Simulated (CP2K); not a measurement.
# CH5Ge (SMILES [CH3][GeH2]) at UPBE0/TZV2P-MOLOPT-PBE0-GTH (core potential)

Aim: the vertical ionisation energy of CH5Ge at UPBE0/TZV2P-MOLOPT-PBE0-GTH (core potential), from 2 runs. 

Program for the calculation: CP2K 2026.2.

1 further run of the same task is left out (set aside as unsound or not needed).

## Step 1: Starting point

CH5Ge: 7 atoms, total charge 0, spin state doublet. As SMILES, `[CH3][GeH2]`. The coordinates come from a PBE0-D4/def2-TZVP relaxation.

Bond lengths: C1–Ge2 1.960 Å, C1–H3 1.090 Å, C1–H4 1.090 Å, C1–H5 1.093 Å, Ge2–H6 1.546 Å, Ge2–H7 1.546 Å. Angles: C1–Ge2–H6 111.3°, C1–Ge2–H7 111.3°, Ge2–C1–H3 110.3°, Ge2–C1–H4 110.3°, Ge2–C1–H5 109.7°, H6–Ge2–H7 109.5°, H3–C1–H4 109.0°, H3–C1–H5 108.8°, H4–C1–H5 108.8°.

## Step 2: The energy at UPBE0/TZV2P-MOLOPT-PBE0-GTH (core potential)

run.inp

```
&GLOBAL
 PROJECT_NAME run
 RUN_TYPE ENERGY
 PRINT_LEVEL MEDIUM
&END
&FORCE_EVAL
 METHOD QUICKSTEP
 &DFT
  BASIS_SET_FILE_NAME BASIS_MOLOPT_UZH
  BASIS_SET_FILE_NAME BASIS_ADMM_UZH
  POTENTIAL_FILE_NAME POTENTIAL_UZH
  MULTIPLICITY 2
  UKS T
  &QS
   METHOD GPW
   EPS_DEFAULT 1.0E-10
  &END
  &MGRID
   CUTOFF 400
   REL_CUTOFF 50
   NGRIDS 4
  &END
  &POISSON
   PERIODIC NONE
   POISSON_SOLVER MULTIPOLE
  &END
  &SCF
   SCF_GUESS ATOMIC
   EPS_SCF 1.0E-06
   MAX_SCF 60
   ADDED_MOS 3
   &DIAGONALIZATION
    ALGORITHM STANDARD
   &END
   &MIXING
    METHOD DIRECT_P_MIXING
    ALPHA 0.4
   &END
  &END
  &XC
   &XC_FUNCTIONAL
    &PBE
     SCALE_X 0.75
     SCALE_C 1.0
    &END
   &END
   &HF
    FRACTION 0.25
    &SCREENING
     EPS_SCHWARZ 1.0E-09
    &END
    &MEMORY
     MAX_MEMORY 1050
    &END
   &END
  &END
  &AUXILIARY_DENSITY_MATRIX_METHOD
   ADMM_TYPE ADMMS
   EXCH_CORRECTION_FUNC PBEX
  &END
  &PRINT
   &MOMENTS
    PERIODIC F
    REFERENCE COM
    MAX_MOMENT 1
   &END
   &MO ON
    ENERGIES T
    OCCUPATION_NUMBERS T
    NDIGITS 6
    &EACH
     QS_SCF 0
    &END
    ADD_LAST NUMERIC
   &END
   &HIRSHFELD OFF
   &END
  &END
 &END
 &SUBSYS
  &CELL
   ABC 9.9 10.5 8.9
   PERIODIC NONE
  &END
  &COORD
   C     -0.247600    -0.809300    -0.206400
   Ge     0.396000     0.824800     0.663000
   H     -1.153200    -1.166400     0.283800
   H      0.513100    -1.588100    -0.157000
   H     -0.473200    -0.603400    -1.255600
   H     -0.673100     1.940800     0.621200
   H      1.699200     1.333700     0.005300
  &END
  &TOPOLOGY
   &CENTER_COORDINATES
   &END
  &END
  &KIND C
   BASIS_SET ORB TZV2P-MOLOPT-PBE0-GTH-q4
   BASIS_SET AUX_FIT admm-tzp-q4
   POTENTIAL GTH-PBE0-q4
  &END
  &KIND Ge
   BASIS_SET ORB TZV2P-MOLOPT-PBE0-GTH-q4
   BASIS_SET AUX_FIT admm-tzp-q4
   POTENTIAL GTH-PBE0-q4
  &END
  &KIND H
   BASIS_SET ORB TZV2P-MOLOPT-PBE0-GTH-q1
   BASIS_SET AUX_FIT admm-tzp-q1
   POTENTIAL GTH-PBE0-q1
  &END
 &END
&END
```

On the command line:

```sh
$ OMP_NUM_THREADS=1 cp2k.psmp run.inp > run.out
```

Log (excerpt; [...] marks lines left out):

```text
CP2K| version string:                                       CP2K version 2026.2
[...]
 GLOBAL| Method name                                                        CP2K
[...]
 GLOBAL| Run type                                                         ENERGY
[...]
 DFT| Spin unrestricted (spin-polarized) Kohn-Sham calculation               UKS
 DFT| Multiplicity                                                             2
[...]
 DFT| Charge                                                                   0
[...]
 FUNCTIONAL| PBE:
 QS| Method:                                                                 GPW
[...]
 QS| Density cutoff [a.u.]:                                                200.0
[...]
 QS| Relative density cutoff [a.u.]:                                        25.0
[...]
                             - Atoms:                                          7
[...]
                             - Spherical basis functions:                    128
[...]
 Number of electrons:                                                          7
[...]
     1 P_Mix/Diag. 0.40E+00    9.3     0.60156022       -11.8780920255 -1.19E+01
[...]
    16 DIIS/Diag.  0.27E-06    7.8     0.00000028       -12.5143091573 -4.08E-12
  *** SCF run converged in    16 steps ***
[...]
  Overlap energy of the core charge distribution:               0.00000183997877
  Self energy of the core charge distribution:                -28.77719298277107
  Core Hamiltonian energy:                                      8.52884066615857
  Hartree energy:                                              12.37933016564924
  Exchange-correlation energy:                                 -3.57964806515325
  Hartree-Fock Exchange energy:                                -1.06564078117165
  Total energy:                                               -12.51430915730939
[...]
  Ideal and single determinant S**2 :                    0.750000       0.752256
[...]
                     Mulliken Population Analysis
 #  Atom  Element  Kind  Atomic population (alpha,beta) Net charge  Spin moment
       1     C        1         2.128803     2.105967    -0.234770     0.022836
       2     Ge       2         2.422038     1.529194     0.048769     0.892844
       3     H        3         0.464053     0.464818     0.071129    -0.000765
       4     H        3         0.463884     0.464694     0.071422    -0.000810
       5     H        3         0.472842     0.452277     0.074881     0.020565
       6     H        3         0.524357     0.491669    -0.016026     0.032688
       7     H        3         0.524023     0.491381    -0.015404     0.032642
 # Total charge and spin        7.000000     6.000000    -0.000000     1.000000
[...]
  Dipole moment [Debye]
    X= -0.2601616E+00 Y= -0.6592748E+00 Z= -0.3846855E+00  Total=      0.8064181
 ENERGY| Total FORCE_EVAL ( QS ) energy [hartree]            -12.514309157309386
[...]
```

It took 2.3 min on 1 thread of Intel Xeon at 2.70GHz, shared host; peak memory 1.1 GiB.

## Step 3: The singlet cation at the same level

molecule.xyz

```xyz
7

C     -0.247600    -0.809300    -0.206400
Ge     0.396000     0.824800     0.663000
H     -1.153200    -1.166400     0.283800
H      0.513100    -1.588100    -0.157000
H     -0.473200    -0.603400    -1.255600
H     -0.673100     1.940800     0.621200
H      1.699200     1.333700     0.005300
```

gas.inp

```
&GLOBAL
 PROJECT_NAME gas
 RUN_TYPE ENERGY
 PRINT_LEVEL MEDIUM
&END GLOBAL

&FORCE_EVAL
 METHOD Quickstep
 &DFT
  BASIS_SET_FILE_NAME BASIS_MOLOPT_UZH
  BASIS_SET_FILE_NAME BASIS_ADMM_UZH
  POTENTIAL_FILE_NAME POTENTIAL_UZH
  CHARGE 1
  &QS
   METHOD GPW
   EPS_DEFAULT 1.0E-10
  &END QS
  &MGRID
   CUTOFF 400
   REL_CUTOFF 50
   NGRIDS 4
  &END MGRID
  ! isolated system
  &POISSON
   PERIODIC NONE
   POISSON_SOLVER MULTIPOLE
  &END POISSON
  &SCF
   SCF_GUESS ATOMIC
   EPS_SCF 1.0E-06
   MAX_SCF 100
   ADDED_MOS 10
   &DIAGONALIZATION
    ALGORITHM STANDARD
   &END DIAGONALIZATION
   &MIXING
    METHOD DIRECT_P_MIXING
    ALPHA 0.4
   &END MIXING
  &END SCF
  ! functional
  &XC
   &XC_FUNCTIONAL
    &PBE
     SCALE_X 0.75
     SCALE_C 1.0
    &END PBE
   &END XC_FUNCTIONAL
   &HF
    FRACTION 0.25
    &SCREENING
     EPS_SCHWARZ 1.0E-09
    &END SCREENING
    &MEMORY
     MAX_MEMORY 1050
    &END MEMORY
   &END HF
  &END XC
  &AUXILIARY_DENSITY_MATRIX_METHOD
   ADMM_TYPE ADMMS
   EXCH_CORRECTION_FUNC PBEX
  &END AUXILIARY_DENSITY_MATRIX_METHOD
  ! extra output
  &PRINT
   &MOMENTS
    PERIODIC F
    REFERENCE COM
    MAX_MOMENT 1
   &END MOMENTS
   &MO ON
    ENERGIES T
    OCCUPATION_NUMBERS T
    NDIGITS 6
    &EACH
     QS_SCF 0
    &END EACH
    ADD_LAST NUMERIC
   &END MO
   &HIRSHFELD OFF
   &END HIRSHFELD
  &END PRINT
 &END DFT
 ! atoms, cell and kinds
 &SUBSYS
  ! box in angstrom
  &CELL
   ABC 9.9 10.5 8.9
   PERIODIC NONE
  &END CELL
  &TOPOLOGY
   COORD_FILE_NAME molecule.xyz
   COORD_FILE_FORMAT XYZ
   &CENTER_COORDINATES
   &END CENTER_COORDINATES
  &END TOPOLOGY
  &KIND C
   BASIS_SET ORB TZV2P-MOLOPT-PBE0-GTH-q4
   BASIS_SET AUX_FIT admm-tzp-q4
   POTENTIAL GTH-PBE0-q4
  &END KIND
  &KIND Ge
   BASIS_SET ORB TZV2P-MOLOPT-PBE0-GTH-q4
   BASIS_SET AUX_FIT admm-tzp-q4
   POTENTIAL GTH-PBE0-q4
  &END KIND
  &KIND H
   BASIS_SET ORB TZV2P-MOLOPT-PBE0-GTH-q1
   BASIS_SET AUX_FIT admm-tzp-q1
   POTENTIAL GTH-PBE0-q1
  &END KIND
 &END SUBSYS
&END FORCE_EVAL
```

On the command line:

```sh
$ OMP_NUM_THREADS=1 cp2k.psmp -i gas.inp > gas.out 2>&1
```

Log (excerpt; [...] marks lines left out):

```text
CP2K| version string:                                       CP2K version 2026.2
[...]
 GLOBAL| Method name                                                        CP2K
[...]
 GLOBAL| Run type                                                         ENERGY
[...]
 DFT| Spin restricted Kohn-Sham (RKS) calculation                            RKS
 DFT| Multiplicity                                                             1
[...]
 DFT| Charge                                                                   1
[...]
 FUNCTIONAL| PBE:
 QS| Method:                                                                 GPW
[...]
 QS| Density cutoff [a.u.]:                                                200.0
[...]
 QS| Relative density cutoff [a.u.]:                                        25.0
[...]
                             - Atoms:                                          7
[...]
                             - Spherical basis functions:                    128
[...]
 Number of electrons:                                                         12
[...]
     1 P_Mix/Diag. 0.40E+00    4.1     0.97968031       -11.4410289099 -1.14E+01
[...]
    15 DIIS/Diag.  0.58E-06    4.0     0.00000078       -12.2119726558 -1.22E-11
  *** SCF run converged in    15 steps ***
[...]
  Overlap energy of the core charge distribution:               0.00000183997877
  Self energy of the core charge distribution:                -28.77719298277107
  Core Hamiltonian energy:                                      8.22609532103586
  Hartree energy:                                              12.70036914720150
  Exchange-correlation energy:                                 -3.36251747919399
  Hartree-Fock Exchange energy:                                -0.99872850207945
  Total energy:                                               -12.21197265582838
[...]
  Dipole moment [Debye]
    X= -0.5765688E-01 Y= -0.5145920E+00 Z=  0.2828408E+00  Total=      0.5900239
 ENERGY| Total FORCE_EVAL ( QS ) energy [hartree]            -12.211972655828376
[...]
```

It took 54 s on 1 thread of Intel Xeon at 2.70GHz, shared host; peak memory 0.88 GiB.

## Step 4: Summary of results

Level: UPBE0/TZV2P-MOLOPT-PBE0-GTH (core potential).

```
                                          quantity         value
                       doublet CH5Ge: total energy  -12.51431 Eh
                      doublet CH5Ge: dipole moment        0.81 D
 doublet CH5Ge: HOMO energy (highest over α and β)      -5.89 eV
  doublet CH5Ge: LUMO energy (lowest over α and β)      -2.18 eV
                               doublet CH5Ge: ⟨S²⟩         0.752
                      singlet cation: total energy  -12.21197 Eh
                       singlet cation: HOMO energy     -15.46 eV
                       singlet cation: LUMO energy     -10.36 eV
                     singlet cation: HOMO–LUMO gap       5.11 eV
vertical ionisation energy (to the singlet cation)      8.227 eV
```

Removing an electron at fixed nuclei costs 8.23 eV (190 kcal/mol). Only the singlet of the ionised species was computed; a triplet could lie lower.
